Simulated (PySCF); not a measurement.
**From one method to the next for NaCd**

Starting from one script, swap the method and compare what comes out for NaCd.

Computed with PySCF 2.14.0. Level: each script names its method and basis.

2 further runs of the same task are left out: 2 for a known fault of the program.

## Step 1: The starting structure

NaCd: 2 atoms, charge 0, spin multiplicity 2.

Bond lengths: Na1–Cd2 2.678 Å.

## Step 2: The base run

input.py

```python
from pyscf import gto, scf

mol = gto.M(
    atom='Na 0 0 0; Cd 0 0 2.678',
    basis='def2-svpd',
    ecp={'Cd': 'def2-svpd'},
    charge=0,
    spin=1,
    verbose=4,
)
mf = scf.UHF(mol)
mf.kernel()
mf.nuc_grad_method().kernel()
mf.dip_moment()
print('orbital energies (hartree):', [e[max(0, n-3):n+3].round(4) for e, n in zip(mf.mo_energy, mol.nelec)])
```

On the command line:

```console
OMP_NUM_THREADS=1 python input.py
```

Output:

```text
PySCF version 2.14.0

[INPUT] verbose = 4
[INPUT] num. atoms = 2
[INPUT] num. electrons = 31
[INPUT] charge = 0
[INPUT] spin (= nelec alpha-beta = 2S) = 1
[INPUT] symmetry False subgroup None
[INPUT] Mole.unit = angstrom
[INPUT] Symbol           X                Y                Z      unit          X                Y                Z       unit  Magmom
[INPUT]  1 Na     0.000000000000   0.000000000000   0.000000000000 AA    0.000000000000   0.000000000000   0.000000000000 Bohr   0.0
[INPUT]  2 Cd     0.000000000000   0.000000000000   2.678000000000 AA    0.000000000000   0.000000000000   5.060686561585 Bohr   0.0

nuclear repulsion = 43.4723623608663
number of shells = 20
number of NR pGTOs = 96
number of NR cGTOs = 52
basis = def2-svpd
ecp = {'Cd': 'def2-svpd'}

******** <class 'pyscf.scf.uhf.UHF'> ********
method = UHF
initial guess = minao
damping factor = 0
level_shift factor = 0
DIIS = <class 'pyscf.scf.diis.CDIIS'>
diis_start_cycle = 1
diis_space = 8
diis_damp = 0
SCF conv_tol = 1e-09
SCF conv_tol_grad = None
SCF max_cycles = 50
direct_scf = True
direct_scf_tol = 1e-13
number electrons alpha = 16  beta = 15
Set gradient conv threshold to 3.16228e-05
init E= -314.03535532858
[... the frontier-level lines of each cycle are left out ...]

cycle= 1 E= -328.084985219393  delta_E=  -14  |g|= 1.04  |ddm|= 2.46
cycle= 2 E= -328.429251945892  delta_E= -0.344  |g|= 0.721  |ddm|=  2.6
cycle= 3 E= -328.612592886501  delta_E= -0.183  |g|= 0.0397  |ddm|= 0.692
cycle= 4 E= -328.617160685112  delta_E= -0.00457  |g|= 0.0201  |ddm|= 0.165
cycle= 5 E= -328.619183374042  delta_E= -0.00202  |g|= 0.0108  |ddm|= 0.108
cycle= 6 E= -328.619858948978  delta_E= -0.000676  |g|= 0.00604  |ddm|= 0.0703
cycle= 7 E= -328.620165066433  delta_E= -0.000306  |g|= 0.00166  |ddm|= 0.0805
cycle= 8 E= -328.620192116347  delta_E= -2.7e-05  |g|= 0.000771  |ddm|= 0.0265
cycle= 9 E= -328.620198258894  delta_E= -6.14e-06  |g|= 0.000338  |ddm|= 0.0144
cycle= 10 E= -328.620199230491  delta_E= -9.72e-07  |g|= 0.000188  |ddm|= 0.0036
cycle= 11 E= -328.620199609362  delta_E= -3.79e-07  |g|= 9.61e-05  |ddm|= 0.00218
cycle= 12 E= -328.620199725015  delta_E= -1.16e-07  |g|= 2.14e-05  |ddm|= 0.00202
cycle= 13 E= -328.620199726874  delta_E= -1.86e-09  |g|= 5.44e-06  |ddm|= 0.000223
cycle= 14 E= -328.620199726928  delta_E= -5.32e-11  |g|= 2.2e-06  |ddm|= 2.81e-05
Extra cycle  E= -328.620199726936  delta_E= -8.3e-12  |g|= 1.01e-06  |ddm|= 9.5e-06
converged SCF energy = -328.620199726936  <S^2> = 0.79386379  2S+1 = 2.0433931

******** <class 'pyscf.grad.uhf.Gradients'> for <class 'pyscf.scf.uhf.UHF'> ********
unit = Eh/Bohr
--------------- UHF gradients ---------------
         x                y                z
0 Na     0.0000000000     0.0000000000     0.0271438829
1 Cd    -0.0000000000    -0.0000000000    -0.0271438829
----------------------------------------------
Dipole moment(X, Y, Z, Debye): -0.00000,  0.00000,  0.47036
orbital energies (hartree): [array([-0.7375, -0.3193, -0.1623,  0.0144,  0.0144,  0.0308]), array([-0.7374, -0.7374, -0.3049,  0.0241,  0.0261,  0.0261])]
```

Run time: 2.2 s. Hardware: 1 thread of Arm Neoverse V1, shared host; peak memory 0.12 GiB.

In short: E(SCF) = -328.620200 Eh, 14 cycles, ⟨S²⟩ = 0.794, μ = 0.47 D, gradient on the second atom -0.0271 Eh/bohr.

The bond length is a typed value, not an optimised one.

(Part 1 of 3 ends here.)
